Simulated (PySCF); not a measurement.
# Li2Br2 ((LiBr)2 ring), step by step, part 2 of 2

PySCF 2.14.0. The steps go on from the part before.

## 3. A single-point energy at CCSD(T)/TZV (run 3)

The input, start.xyz:

```xyz
4

Li     0.834789     0.858616     0.753912
Br     0.137891     1.320351    -1.535382
Li    -0.853313    -0.822239    -0.928030
Br    -0.156279    -1.284522     1.360098
```

The input, calc.py:

```python
from pyscf import gto, scf, cc

mol = gto.M(
    atom='start.xyz',
    charge=0,
    max_memory=1860,
    verbose=3,
    basis='tzv',
)

hf = scf.RHF(mol)
hf.kernel()

mycc = cc.CCSD(hf, frozen=18)
mycc.kernel()
e_t = mycc.ccsd_t()
e_final = mycc.e_tot + e_t
print('E(%s) = %.9f' % ('CCSD(T)', e_final))
```

Started as:

```bash
$ OMP_NUM_THREADS=1 python calc.py
```

The program printed:

```text
converged SCF energy = -5159.91794032461
E(CCSD) = -5160.260792149766  E_corr = -0.3428518251564269
CCSD(T) correction = -0.00648145189024269
E(CCSD(T)) = -5160.267273602
```

Run time: 14 s. Hardware: 1 thread of Arm Neoverse V1, shared host; peak memory 0.23 GiB.

## 4. The excited states at EOM-CCSD/3-21G (root kind ee, spin of roots singlet) (run 4)

The input, geometry.xyz:

```xyz
4
Br2Li2
Li     0.834789     0.858616     0.753912
Br     0.137891     1.320351    -1.535382
Li    -0.853313    -0.822239    -0.928030
Br    -0.156279    -1.284522     1.360098
```

The input, calc.py:

```python
import numpy
from pyscf import gto, scf, cc

mol = gto.M(
    atom='geometry.xyz',
    spin=0,
    verbose=4,
    max_memory=1860,
    basis='3-21g',
)

calc0 = scf.RHF(mol)
calc0.kernel()

mycc = cc.CCSD(calc0, frozen=18)
mycc.kernel()
e_final = mycc.e_tot
print(f'total energy: {e_final:.8f} hartree')

e, vec = mycc.eomee_ccsd_singlet(nroots=10)
roots = numpy.atleast_1d(e) * 27.211386
print('EOM-EE-CCSD roots (eV)')
for i, w in enumerate(roots, 1):
    print('%3d %10.4f' % (i, w))
```

Started as:

```bash
$ OMP_NUM_THREADS=1 python calc.py
```

The program printed:

```text
PySCF version 2.14.0

[INPUT] num. atoms = 4
[INPUT] num. electrons = 76
[INPUT] charge = 0
[INPUT] spin (= nelec alpha-beta = 2S) = 0
[INPUT] symmetry False subgroup None
[INPUT] Mole.unit = angstrom
[INPUT] Symbol           X                Y                Z      unit          X                Y                Z       unit  Magmom
[INPUT]  1 Li     0.834789000000   0.858616000000   0.753912000000 AA    1.577522581800   1.622549086170   1.424687202023 Bohr   0.0
[INPUT]  2 Br     0.137891000000   1.320351000000  -1.535382000000 AA    0.260576225042   2.495101778296  -2.901451476587 Bohr   0.0
[INPUT]  3 Li    -0.853313000000  -0.822239000000  -0.928030000000 AA   -1.612527868531  -1.553806518936  -1.753722535380 Bohr   0.0
[INPUT]  4 Br    -0.156279000000  -1.284522000000   1.360098000000 AA   -0.295324509021  -2.427394780979   2.570212722569 Bohr   0.0

nuclear repulsion = 258.792816253177
number of shells = 30
number of NR pGTOs = 138
number of NR cGTOs = 62
basis = 3-21g
ecp = {}

******** <class 'pyscf.scf.hf.RHF'> ********
method = RHF
initial guess = minao
damping factor = 0
level_shift factor = 0
DIIS = <class 'pyscf.scf.diis.CDIIS'>
diis_start_cycle = 1
diis_space = 8
diis_damp = 0
SCF conv_tol = 1e-09
SCF conv_tol_grad = None
SCF max_cycles = 50
direct_scf = True
direct_scf_tol = 1e-13
Set gradient conv threshold to 3.16228e-05
Initial guess from minao.
init E= -5129.45220195549
  HOMO = -0.456479770012266  LUMO = -0.0779388157667138  gap/eV = 10.30062
cycle= 1 E= -5135.11070859563  delta_E= -5.66  |g|= 0.345  |ddm|= 1.49
  HOMO = -0.328726049938944  LUMO = 0.0117178175301389  gap/eV = 9.26395
cycle= 2 E= -5135.1503113834  delta_E= -0.0396  |g|= 0.0864  |ddm|= 0.697
  HOMO = -0.368688954407854  LUMO = 0.014066263110549  gap/eV = 10.41530
cycle= 3 E= -5135.15269166224  delta_E= -0.00238  |g|= 0.00944  |ddm|= 0.136
  HOMO = -0.368219869262423  LUMO = 0.0146854369551641  gap/eV = 10.41938
cycle= 4 E= -5135.15279380195  delta_E= -0.000102  |g|= 0.00136  |ddm|= 0.0295
  HOMO = -0.368241392123186  LUMO = 0.0146006106914451  gap/eV = 10.41766
cycle= 5 E= -5135.15279623827  delta_E= -2.44e-06  |g|= 0.00025  |ddm|= 0.00441
  HOMO = -0.368238295293644  LUMO = 0.0145881981966265  gap/eV = 10.41724
cycle= 6 E= -5135.1527963162  delta_E= -7.79e-08  |g|= 3.68e-05  |ddm|= 0.000859
  HOMO = -0.368243944564841  LUMO = 0.0145851553717824  gap/eV = 10.41731
cycle= 7 E= -5135.1527963177  delta_E= -1.5e-09  |g|= 3.4e-06  |ddm|= 0.000125
  HOMO = -0.368243683780456  LUMO = 0.0145850646446013  gap/eV = 10.41730
cycle= 8 E= -5135.15279631771  delta_E= -5.46e-12  |g|= 5.88e-07  |ddm|= 1.05e-05
  HOMO = -0.368243856067246  LUMO = 0.0145850604123359  gap/eV = 10.41731
Extra cycle  E= -5135.15279631771  delta_E= -1.82e-12  |g|= 1.57e-07  |ddm|= 1.54e-06
converged SCF energy = -5135.15279631771

******** <class 'pyscf.cc.ccsd.CCSD'> ********
CC2 = 0
CCSD nocc = 20, nmo = 44
frozen orbitals 18
max_cycle = 50
direct = 0
conv_tol = 1e-07
conv_tol_normt = 1e-05
diis_space = 6
diis_start_cycle = 0
diis_start_energy_diff = 1e+09
Init t2, MP2 energy = -5135.22862703139  E_corr(MP2) -0.0758307136803863
Init E_corr(CCSD) = -0.075830713680405
cycle = 1  E_corr(CCSD) = -0.0846241043515451  dE = -0.00879339067  norm(t1,t2) = 0.0359933
cycle = 2  E_corr(CCSD) = -0.0872778065662605  dE = -0.00265370221  norm(t1,t2) = 0.0120206
cycle = 3  E_corr(CCSD) = -0.0884176660573144  dE = -0.00113985949  norm(t1,t2) = 0.00545492
cycle = 4  E_corr(CCSD) = -0.0885293767720395  dE = -0.000111710715  norm(t1,t2) = 0.00112466
cycle = 5  E_corr(CCSD) = -0.0884896343415281  dE = 3.97424305e-05  norm(t1,t2) = 0.000336385
cycle = 6  E_corr(CCSD) = -0.0884869299904543  dE = 2.70435107e-06  norm(t1,t2) = 8.72251e-05
cycle = 7  E_corr(CCSD) = -0.0884884157881189  dE = -1.48579766e-06  norm(t1,t2) = 2.02815e-05
cycle = 8  E_corr(CCSD) = -0.088488304776627  dE = 1.11011492e-07  norm(t1,t2) = 4.8968e-06
cycle = 9  E_corr(CCSD) = -0.0884882836676096  dE = 2.11090174e-08  norm(t1,t2) = 1.62324e-06
CCSD converged
E(CCSD) = -5135.241284601379  E_corr = -0.08848828366760964
total energy: -5135.24128460 hartree

******** <class 'pyscf.cc.eom_rccsd.EOMEESinglet'> ********
max_space = 20
max_cycle = 50
conv_tol = 1e-07
partition = None
EOM-CCSD root 0 E = 0.1986073132089118  qpwt = 0.962236  conv = True
EOM-CCSD root 1 E = 0.2073183354610055  qpwt = 0.962801  conv = True
EOM-CCSD root 2 E = 0.2168074017707134  qpwt = 0.962956  conv = True
EOM-CCSD root 3 E = 0.2241558375751005  qpwt = 0.960936  conv = True
EOM-CCSD root 4 E = 0.2249760249288789  qpwt = 0.96279  conv = True
EOM-CCSD root 5 E = 0.2311252231056868  qpwt = 0.960923  conv = True
EOM-CCSD root 6 E = 0.2318068560990517  qpwt = 0.963385  conv = True
EOM-CCSD root 7 E = 0.2411547140041189  qpwt = 0.961933  conv = True
EOM-CCSD root 8 E = 0.2487929358591705  qpwt = 0.961869  conv = True
EOM-CCSD root 9 E = 0.2516480954204508  qpwt = 0.961065  conv = True
EOM-EE-CCSD roots (eV)
  1     5.4044
  2     5.6414
  3     5.8996
  4     6.0996
  5     6.1219
  6     6.2892
  7     6.3078
  8     6.5622
  9     6.7700
 10     6.8477
```

Wall time 41 s (1 thread of Arm Neoverse V1, shared host); peak memory 0.32 GiB.

The roots found:

```tsv
excited state	energy (eV)
1	5.404
2	5.641
3	5.900
4	6.100
5	6.122
6	6.289
7	6.308
8	6.562
9	6.770
10	6.848
```

## 5. Outcome

This closing draws on all 2 parts.

| quantity | value |
| --- | --- |
| run 1, CAM-QTP01/LANL2DZ: total energy at the end | -41.46475 Eh |
| run 1, CAM-QTP01/LANL2DZ: dipole moment | 0.00 D |
| run 1, CAM-QTP01/LANL2DZ: HOMO energy | -10.04 eV |
| run 1, CAM-QTP01/LANL2DZ: LUMO energy | -0.16 eV |
| run 1, CAM-QTP01/LANL2DZ: HOMO–LUMO gap | 9.87 eV |
| run 3, CCSD(T)/TZV: total energy | -5160.26727 Eh |
| run 3, CCSD(T)/TZV: dipole moment (Hartree–Fock density) | 0.01 D |
| run 3, CCSD(T)/TZV: HOMO energy (Hartree–Fock orbitals) | -10.46 eV |
| run 3, CCSD(T)/TZV: LUMO energy (Hartree–Fock orbitals) | 0.71 eV |
| run 3, CCSD(T)/TZV: HOMO–LUMO gap (Hartree–Fock orbitals) | 11.17 eV |
| run 3, CCSD(T)/TZV: correlation energy (18 core orbitals frozen) | -349.3 mEh |
| run 3, CCSD(T)/TZV: (T) correction | -6.48 mEh |
| run 3, CCSD(T)/TZV: T1 diagnostic | 0.005 |
| run 4, EOM-CCSD/3-21G: ground-state or mean-field energy | -5135.24128 Eh |
| run 4, EOM-CCSD/3-21G: dipole moment (Hartree–Fock density) | 0.00 D |
| run 4, EOM-CCSD/3-21G: HOMO energy (Hartree–Fock orbitals) | -10.02 eV |
| run 4, EOM-CCSD/3-21G: LUMO energy (Hartree–Fock orbitals) | 0.40 eV |
| run 4, EOM-CCSD/3-21G: HOMO–LUMO gap (Hartree–Fock orbitals) | 10.42 eV |
| run 4, EOM-CCSD/3-21G: correlation energy (18 core orbitals frozen) | -88.5 mEh |
| run 4, EOM-CCSD/3-21G: T1 diagnostic | 0.007 |
| run 4, EOM-CCSD/3-21G: lowest singlet excitation energy | 5.40 eV |

What this shows: The optimisation (run 1, CAM-QTP01/LANL2DZ) took 8 steps and changed the energy by -0.086 eV. Mulliken charges (run 1, CAM-QTP01/LANL2DZ) run from -0.41 on Br2 to +0.41 on Li1. Mulliken charges (run 3, CCSD(T)/TZV) of the mean-field density run from -0.89 on Br4 to +0.89 on Li1. The triples (run 3, CCSD(T)/TZV) make up 1.9 % of the correlation energy.
